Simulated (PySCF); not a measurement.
**CH5NO2Si2: core binding energies at several levels of theory**

How much do the core binding energies of CH5NO2Si2 (`N#C[SiH2][SiH](O)O`) depend on the level of theory, and what does each level cost?

The runs use PySCF 2.14.0, with density-fitted response routines of our own; the level of theory stands in each step. All values are computed, except where a source is named. Atoms are numbered from 0 throughout.

### 1 The starting structure

11 atoms, charge 0, multiplicity 1; geometry from: PBE0-D3(BJ)/def2-SVP.

Bonds of the start (Å): N0–C1 1.16, C1–Si2 1.87, Si2–Si3 2.34, Si3–O4 1.66, Si3–O5 1.65, Si2–H6 1.49, Si2–H7 1.49, Si3–H8 1.50, O4–H9 0.96, O5–H10 0.96.

### 2 Core-electron binding energies: SCAN, X2C

What the job is given:

```
{"job": {"kind": "xps"}, "charge": 0, "multiplicity": 1}
N     -2.890842    -0.559421    -1.188173
C     -2.234152    -0.217179    -0.294106
Si    -1.023606     0.312569     1.024334
Si     1.024351    -0.048365    -0.059220
O      0.949587     0.675160    -1.551191
O      2.181835     0.713120     0.841614
H     -1.299311     1.749661     1.305646
H     -1.298244    -0.522857     2.227883
H      1.291476    -1.514278    -0.201001
H      0.350939     0.301557    -2.206608
H      3.079788     0.722143     0.494452
```

With the program's defaults for keys left out, this is: delta-SCF UKS SCAN, pcX-2 on the ionised atom, pcseg-1 elsewhere, spin-free X2C.

On the command line:

```
$ OMP_NUM_THREADS=1 python probes_run.py task.json out
```

This one command runs all jobs of the session in turn.

What it wrote:

```text
ground state, core basis on atom 0 (N), 148 functions
  cycle   1  E = -826.28920858  |g| = 9.67e-01
  cycle   2  E = -825.64521351  |g| = 1.99e+00
  cycle   3  E = -826.44413901  |g| = 3.50e-01
  cycle   4  E = -826.46504421  |g| = 1.87e-01
  cycle   5  E = -826.47248085  |g| = 3.69e-02
  cycle   6  E = -826.47275875  |g| = 1.46e-02
  cycle   7  E = -826.47279409  |g| = 4.80e-03
  cycle   8  E = -826.47279972  |g| = 1.41e-03
  cycle   9  E = -826.47279887  |g| = 3.26e-04
  E(ground) = -826.54580900 Eh
hole in N 1s of atom 0
  cycle   1  E = -810.87249465  |g| = 1.84e+00
  cycle   2  E = -806.02695026  |g| = 2.87e+00
  cycle   3  E = -810.59608645  |g| = 1.32e+00
  cycle   4  E = -811.34916801  |g| = 7.39e-01
  cycle   5  E = -811.51312485  |g| = 4.13e-01
  cycle   6  E = -811.57041898  |g| = 1.25e-01
  cycle   7  E = -811.58236789  |g| = 5.12e-02
  cycle   8  E = -811.58372158  |g| = 1.62e-02
  cycle   9  E = -811.58396531  |g| = 8.99e-03
  cycle  10  E = -811.58403866  |g| = 7.12e-03
  cycle  11  E = -811.58408466  |g| = 3.53e-03
  cycle  12  E = -811.58410223  |g| = 1.17e-03
  cycle  13  E = -811.58410434  |g| = 4.49e-04
  E(ion) = -811.65653926 Eh   <S^2> = 0.8194   hole on atom = 1.000   binding energy = 405.158 eV
ground state, core basis on atom 1 (C), 148 functions
  cycle   1  E = -826.46288313  |g| = 5.86e-02
  cycle   2  E = -826.46228442  |g| = 5.52e-02
  cycle   3  E = -826.46196846  |g| = 6.58e-02
  cycle   4  E = -826.46296613  |g| = 4.75e-03
  cycle   5  E = -826.46297340  |g| = 1.15e-03
  cycle   6  E = -826.46297386  |g| = 2.14e-04
  E(ground) = -826.53919986 Eh
hole in C 1s of atom 1
  cycle   1  E = -815.18750428  |g| = 1.50e+00
  cycle   2  E = -809.20887527  |g| = 2.82e+00
  cycle   3  E = -811.43945546  |g| = 2.07e+00
  cycle   4  E = -815.44142134  |g| = 8.33e-01
  cycle   5  E = -815.63950606  |g| = 4.75e-01
  cycle   6  E = -815.72671056  |g| = 1.29e-01
  cycle   7  E = -815.74009075  |g| = 3.96e-02
  cycle   8  E = -815.74099452  |g| = 1.82e-02
  cycle   9  E = -815.74117746  |g| = 1.14e-02
  cycle  10  E = -815.74128361  |g| = 5.16e-03
  cycle  11  E = -815.74134521  |g| = 3.31e-03
  cycle  12  E = -815.74138519  |g| = 1.33e-03
  cycle  13  E = -815.74138697  |g| = 5.81e-04
  cycle  14  E = -815.74138697  |g| = 2.04e-04
  E(ion) = -815.81539462 Eh   <S^2> = 0.8216   hole on atom = 1.000   binding energy = 291.810 eV
ground state, core basis on atom 2 (Si), 159 functions
  cycle   1  E = -826.55141198  |g| = 2.87e-01
  cycle   2  E = -826.55000670  |g| = 8.81e-02
  cycle   3  E = -826.53910331  |g| = 2.31e-01
  cycle   4  E = -826.55166324  |g| = 1.21e-02
  cycle   5  E = -826.55168403  |g| = 2.27e-03
  cycle   6  E = -826.55168325  |g| = 6.81e-04
  cycle   7  E = -826.55168351  |g| = 1.61e-04
  E(ground) = -826.58473859 Eh
hole in Si 1s of atom 2
  cycle   1  E = -757.59167215  |g| = 4.35e+00
  cycle   2  E = -757.07946829  |g| = 2.42e+00
  cycle   3  E = -757.03253622  |g| = 1.71e+00
  cycle   4  E = -758.39614462  |g| = 7.43e-01
  cycle   5  E = -758.59272656  |g| = 3.56e-01
  cycle   6  E = -758.64950152  |g| = 1.32e-01
  cycle   7  E = -758.65582554  |g| = 3.97e-02
  cycle   8  E = -758.65646875  |g| = 1.17e-02
  cycle   9  E = -758.65653598  |g| = 3.75e-03
  cycle  10  E = -758.65654044  |g| = 2.18e-03
  cycle  11  E = -758.65654242  |g| = 3.62e-04
  E(ion) = -758.69745576 Eh   <S^2> = 0.7524   hole on atom = 1.000   binding energy = 1847.307 eV
hole in Si 2p of atom 2
  cycle   1  E = -822.24917772  |g| = 1.23e+00
  cycle   2  E = -821.69919567  |g| = 1.43e+00
  cycle   3  E = -822.13356772  |g| = 9.53e-01
  cycle   4  E = -822.55066662  |g| = 2.43e-01
  cycle   5  E = -822.56853496  |g| = 1.39e-01
  cycle   6  E = -822.57675481  |g| = 5.28e-02
  cycle   7  E = -822.57795906  |g| = 1.29e-02
  cycle   8  E = -822.57803056  |g| = 4.06e-03
  cycle   9  E = -822.57803828  |g| = 1.76e-03
  cycle  10  E = -822.57803798  |g| = 4.93e-04
  E(ion) = -822.62219854 Eh   <S^2> = 0.7519   hole on atom = 1.002   binding energy = 107.826 eV
  2p3/2 = 107.580 eV   2p1/2 = 108.205 eV
ground state, core basis on atom 3 (Si), 159 functions
  cycle   1  E = -826.56707252  |g| = 2.91e-01
  cycle   2  E = -826.56718126  |g| = 5.53e-02
  cycle   3  E = -826.56720188  |g| = 4.53e-02
  cycle   4  E = -826.56755716  |g| = 1.42e-02
  cycle   5  E = -826.56759224  |g| = 5.82e-03
  cycle   6  E = -826.56760115  |g| = 1.34e-03
  cycle   7  E = -826.56760258  |g| = 1.59e-04
  E(ground) = -826.60049092 Eh
hole in Si 1s of atom 3
  cycle   1  E = -757.58840080  |g| = 4.35e+00
  cycle   2  E = -757.33793192  |g| = 2.33e+00
  cycle   3  E = -757.77254747  |g| = 1.25e+00
  cycle   4  E = -758.37638970  |g| = 7.39e-01
  cycle   5  E = -758.54236487  |g| = 4.48e-01
  cycle   6  E = -758.63806147  |g| = 1.13e-01
  cycle   7  E = -758.64249763  |g| = 4.19e-02
  cycle   8  E = -758.64325455  |g| = 6.02e-03
  cycle   9  E = -758.64327324  |g| = 2.31e-03
  cycle  10  E = -758.64327613  |g| = 5.61e-04
  cycle  11  E = -758.64327655  |g| = 3.68e-04
  E(ion) = -758.68331911 Eh   <S^2> = 0.7521   hole on atom = 1.000   binding energy = 1848.120 eV
hole in Si 2p of atom 3
  cycle   1  E = -822.25321270  |g| = 1.24e+00
  cycle   2  E = -821.99646019  |g| = 1.24e+00
  cycle   3  E = -822.46380399  |g| = 4.93e-01
  cycle   4  E = -822.53779540  |g| = 2.94e-01
  cycle   5  E = -822.56941237  |g| = 1.39e-01
  cycle   6  E = -822.57737062  |g| = 4.57e-02
  cycle   7  E = -822.57833068  |g| = 5.05e-03
  cycle   8  E = -822.57834041  |g| = 2.55e-03
  cycle   9  E = -822.57834408  |g| = 4.00e-04
  E(ion) = -822.62176793 Eh   <S^2> = 0.7522   hole on atom = 1.003   binding energy = 108.267 eV
  2p3/2 = 108.086 eV   2p1/2 = 108.711 eV
ground state, core basis on atom 4 (O), 148 functions
  cycle   1  E = -826.49107950  |g| = 1.00e-01
  cycle   2  E = -826.49039236  |g| = 7.52e-02
  cycle   3  E = -826.49077459  |g| = 6.14e-02
  cycle   4  E = -826.49141573  |g| = 1.26e-02
  cycle   5  E = -826.49144818  |g| = 5.32e-03
  cycle   6  E = -826.49145598  |g| = 4.26e-04
  E(ground) = -826.56325531 Eh
hole in O 1s of atom 4
  cycle   1  E = -805.86889319  |g| = 2.22e+00
  cycle   2  E = -804.67625463  |g| = 2.40e+00
  cycle   3  E = -806.48843828  |g| = 6.48e-01
  cycle   4  E = -806.45442178  |g| = 6.83e-01
  cycle   5  E = -806.64635138  |g| = 2.79e-01
  cycle   6  E = -806.68297460  |g| = 8.86e-02
  cycle   7  E = -806.68577002  |g| = 2.96e-02
  cycle   8  E = -806.68613773  |g| = 7.49e-03
  cycle   9  E = -806.68617287  |g| = 1.97e-03
  cycle  10  E = -806.68617424  |g| = 7.79e-04
  cycle  11  E = -806.68617537  |g| = 2.68e-04
  E(ion) = -806.75874184 Eh   <S^2> = 0.7614   hole on atom = 1.000   binding energy = 538.908 eV
```

It took 42 s on 1 thread of Arm Neoverse V1, shared host; peak memory 0.52 GiB.

Binding energies by hole, beside the orbital energy of the ground state; the difference holds orbital relaxation and, for a density functional, its self-interaction error:

```csv
hole,stands for,environment,ΔSCF (eV; 2p as the shell's mean),−ε (eV),⟨S²⟩
N1s on N0,N0,nitrile nitrogen,405.16,386.3,0.819
C1s on C1,C1,nitrile carbon,291.81,274.4,0.822
Si1s on Si2,Si2,"silicon bonded to C, Si, 2 H",1847.31,1794.3,0.752
Si2p on Si2,Si2,"silicon bonded to C, Si, 2 H",107.79,97.1,0.752
Si1s on Si3,Si3,"silicon bonded to 2 O, Si, H",1848.12,1794.8,0.752
Si2p on Si3,Si3,"silicon bonded to 2 O, Si, H",108.29,97.5,0.752
O1s on O4,"O4, O5","oxygen bonded to Si, H",538.91,517.2,0.761
```

Each hole run stands for the others of its class of like atoms.

With the spin-orbit splitting: Si2 2p3/2 107.58, 2p1/2 108.20 eV; Si3 2p3/2 108.09, 2p1/2 108.71 eV. The table gives each 2p level as the mean over the whole 2p shell (two parts 2p3/2, one part 2p1/2), which differs a little from the single hole in the log.

### 3 X-ray photoelectron lines: B3LYP, X2C

Settings changed since step 2:

```diff
@@ -1,2 +1,2 @@
-{"job": {"kind": "xps"}, "charge": 0, "multiplicity": 1}
+{"job": {"kind": "xps", "xc": "B3LYP"}, "charge": 0, "multiplicity": 1}
 N     -2.890842    -0.559421    -1.188173
```

With the program's defaults for keys left out, this is: delta-SCF UKS B3LYP, pcX-2 on the ionised atom, pcseg-1 elsewhere, spin-free X2C.

What it wrote:

```text
ground state, core basis on atom 0 (N), 148 functions
  cycle   1  E = -826.42966794  |g| = 1.01e+00
  cycle   2  E = -825.88961302  |g| = 1.90e+00
  cycle   3  E = -826.61180241  |g| = 2.74e-01
  cycle   4  E = -826.62368629  |g| = 1.46e-01
  cycle   5  E = -826.62808540  |g| = 2.04e-02
  cycle   6  E = -826.62817422  |g| = 7.46e-03
  cycle   7  E = -826.62818384  |g| = 2.48e-03
  cycle   8  E = -826.62818440  |g| = 4.14e-04
  E(ground) = -826.62810777 Eh
hole in N 1s of atom 0
  cycle   1  E = -811.03597322  |g| = 1.85e+00
  cycle   2  E = -806.67021174  |g| = 2.88e+00
  cycle   3  E = -811.01870692  |g| = 1.15e+00
  cycle   4  E = -811.57457410  |g| = 6.28e-01
  cycle   5  E = -811.70131909  |g| = 2.96e-01
  cycle   6  E = -811.73256574  |g| = 6.35e-02
  cycle   7  E = -811.73505607  |g| = 3.18e-02
  cycle   8  E = -811.73546900  |g| = 7.16e-03
  cycle   9  E = -811.73551643  |g| = 3.27e-03
  cycle  10  E = -811.73552807  |g| = 2.21e-03
  cycle  11  E = -811.73553207  |g| = 1.12e-03
  cycle  12  E = -811.73553425  |g| = 3.90e-04
  E(ion) = -811.73546984 Eh   <S^2> = 0.7785   hole on atom = 1.000   binding energy = 405.249 eV
ground state, core basis on atom 1 (C), 148 functions
  cycle   1  E = -826.62034938  |g| = 5.40e-02
  cycle   2  E = -826.61870887  |g| = 9.39e-02
  cycle   3  E = -826.62049693  |g| = 2.44e-02
  cycle   4  E = -826.62062328  |g| = 2.80e-03
  cycle   5  E = -826.62062645  |g| = 3.35e-04
  E(ground) = -826.62045269 Eh
hole in C 1s of atom 1
  cycle   1  E = -815.34814344  |g| = 1.51e+00
  cycle   2  E = -809.79526855  |g| = 2.84e+00
  cycle   3  E = -815.03398721  |g| = 1.27e+00
  cycle   4  E = -815.71045487  |g| = 6.32e-01
  cycle   5  E = -815.84327351  |g| = 3.29e-01
  cycle   6  E = -815.88284588  |g| = 1.24e-01
  cycle   7  E = -815.89084027  |g| = 2.24e-02
  cycle   8  E = -815.89111974  |g| = 6.49e-03
  cycle   9  E = -815.89118478  |g| = 3.35e-03
  cycle  10  E = -815.89121115  |g| = 2.89e-03
  cycle  11  E = -815.89122517  |g| = 1.45e-03
  cycle  12  E = -815.89123060  |g| = 4.38e-04
  E(ion) = -815.89111405 Eh   <S^2> = 0.7815   hole on atom = 1.000   binding energy = 291.960 eV
ground state, core basis on atom 2 (Si), 159 functions
  cycle   1  E = -826.68074142  |g| = 1.63e-01
  cycle   2  E = -826.68082086  |g| = 3.30e-02
  cycle   3  E = -826.68081084  |g| = 2.52e-02
  cycle   4  E = -826.68084696  |g| = 1.83e-02
  cycle   5  E = -826.68092086  |g| = 1.42e-03
  cycle   6  E = -826.68092110  |g| = 3.68e-04
  E(ground) = -826.68090650 Eh
hole in Si 1s of atom 2
  cycle   1  E = -757.76060646  |g| = 4.39e+00
  cycle   2  E = -757.86665103  |g| = 2.13e+00
  cycle   3  E = -758.09464714  |g| = 1.23e+00
  cycle   4  E = -758.63201401  |g| = 6.85e-01
  cycle   5  E = -758.82694540  |g| = 1.84e-01
  cycle   6  E = -758.84203744  |g| = 6.58e-02
  cycle   7  E = -758.84359089  |g| = 1.97e-02
  cycle   8  E = -758.84375416  |g| = 4.40e-03
  cycle   9  E = -758.84376375  |g| = 1.03e-03
  cycle  10  E = -758.84376433  |g| = 4.79e-04
  E(ion) = -758.84378086 Eh   <S^2> = 0.7518   hole on atom = 1.000   binding energy = 1845.942 eV
hole in Si 2p of atom 2
  cycle   1  E = -822.38763171  |g| = 1.23e+00
  cycle   2  E = -822.22289524  |g| = 1.14e+00
  cycle   3  E = -822.51092140  |g| = 6.79e-01
  cycle   4  E = -822.70868166  |g| = 1.59e-01
  cycle   5  E = -822.71769436  |g| = 6.87e-02
  cycle   6  E = -822.71970796  |g| = 2.52e-02
  cycle   7  E = -822.71996509  |g| = 4.99e-03
  cycle   8  E = -822.71997621  |g| = 9.78e-04
  cycle   9  E = -822.71997747  |g| = 6.30e-04
  cycle  10  E = -822.71997749  |g| = 1.92e-04
  E(ion) = -822.72000011 Eh   <S^2> = 0.7521   hole on atom = 1.002   binding energy = 107.782 eV
  2p3/2 = 107.529 eV   2p1/2 = 108.150 eV
ground state, core basis on atom 3 (Si), 159 functions
  cycle   1  E = -826.69615078  |g| = 1.69e-01
  cycle   2  E = -826.69632562  |g| = 4.87e-02
  cycle   3  E = -826.69649622  |g| = 2.77e-02
  cycle   4  E = -826.69661988  |g| = 8.96e-03
  cycle   5  E = -826.69663443  |g| = 2.56e-03
  cycle   6  E = -826.69663790  |g| = 8.92e-04
  cycle   7  E = -826.69663695  |g| = 7.02e-05
  E(ground) = -826.69672451 Eh
hole in Si 1s of atom 3
  cycle   1  E = -757.75569987  |g| = 4.39e+00
  cycle   2  E = -757.97511994  |g| = 2.09e+00
  cycle   3  E = -758.48508255  |g| = 8.59e-01
  cycle   4  E = -758.73687405  |g| = 4.69e-01
  cycle   5  E = -758.80354308  |g| = 2.33e-01
  cycle   6  E = -758.82683066  |g| = 7.11e-02
  cycle   7  E = -758.82891758  |g| = 9.00e-03
  cycle   8  E = -758.82895394  |g| = 1.58e-03
  cycle   9  E = -758.82895574  |g| = 3.87e-04
  E(ion) = -758.82899476 Eh   <S^2> = 0.7517   hole on atom = 1.000   binding energy = 1846.775 eV
hole in Si 2p of atom 3
  cycle   1  E = -822.39063402  |g| = 1.23e+00
  cycle   2  E = -822.32279060  |g| = 1.09e+00
  cycle   3  E = -822.66568441  |g| = 3.51e-01
  cycle   4  E = -822.70608777  |g| = 1.71e-01
  cycle   5  E = -822.71516750  |g| = 8.82e-02
  cycle   6  E = -822.71831975  |g| = 2.69e-02
  cycle   7  E = -822.71864232  |g| = 1.64e-03
  cycle   8  E = -822.71864494  |g| = 6.61e-04
  cycle   9  E = -822.71864461  |g| = 1.74e-04
  E(ion) = -822.71870018 Eh   <S^2> = 0.7523   hole on atom = 1.002   binding energy = 108.248 eV
  2p3/2 = 108.066 eV   2p1/2 = 108.687 eV
ground state, core basis on atom 4 (O), 148 functions
  cycle   1  E = -826.64708579  |g| = 7.01e-02
  cycle   2  E = -826.64687412  |g| = 4.68e-02
  cycle   3  E = -826.64703739  |g| = 3.68e-02
  cycle   4  E = -826.64726493  |g| = 6.25e-03
  cycle   5  E = -826.64727566  |g| = 2.73e-03
  cycle   6  E = -826.64727709  |g| = 2.14e-04
  E(ground) = -826.64721291 Eh
hole in O 1s of atom 4
  cycle   1  E = -806.03997499  |g| = 2.23e+00
  cycle   2  E = -805.74933708  |g| = 2.12e+00
  cycle   3  E = -806.81664407  |g| = 3.30e-01
  cycle   4  E = -806.82351456  |g| = 2.58e-01
  cycle   5  E = -806.84864058  |g| = 6.20e-02
  cycle   6  E = -806.84978396  |g| = 3.72e-02
  cycle   7  E = -806.85035769  |g| = 3.76e-03
  cycle   8  E = -806.85036464  |g| = 1.06e-03
  cycle   9  E = -806.85036592  |g| = 4.02e-04
  E(ion) = -806.85038973 Eh   <S^2> = 0.7566   hole on atom = 1.000   binding energy = 538.699 eV
```

It took 57 s on 1 thread of Arm Neoverse V1, shared host; peak memory 0.6 GiB.

The holes in one table. −ε is the ground-state orbital energy:

```csv
hole,stands for,environment,ΔSCF (eV; 2p as the shell's mean),−ε (eV),⟨S²⟩
N1s on N0,N0,nitrile nitrogen,405.25,390.1,0.778
C1s on C1,C1,nitrile carbon,291.96,277.8,0.781
Si1s on Si2,Si2,"silicon bonded to C, Si, 2 H",1845.94,1803.8,0.752
Si2p on Si2,Si2,"silicon bonded to C, Si, 2 H",107.74,99.7,0.752
Si1s on Si3,Si3,"silicon bonded to 2 O, Si, H",1846.77,1804.3,0.752
Si2p on Si3,Si3,"silicon bonded to 2 O, Si, H",108.27,100.1,0.752
O1s on O4,"O4, O5","oxygen bonded to Si, H",538.70,521.4,0.757
```

Each hole run stands for the others of its class of like atoms.

With the spin-orbit splitting: Si2 2p3/2 107.53, 2p1/2 108.15 eV; Si3 2p3/2 108.07, 2p1/2 108.69 eV. The table gives each 2p level as the mean over the whole 2p shell (two parts 2p3/2, one part 2p1/2), which differs a little from the single hole in the log.

(Part 1 of 4 ends here.)
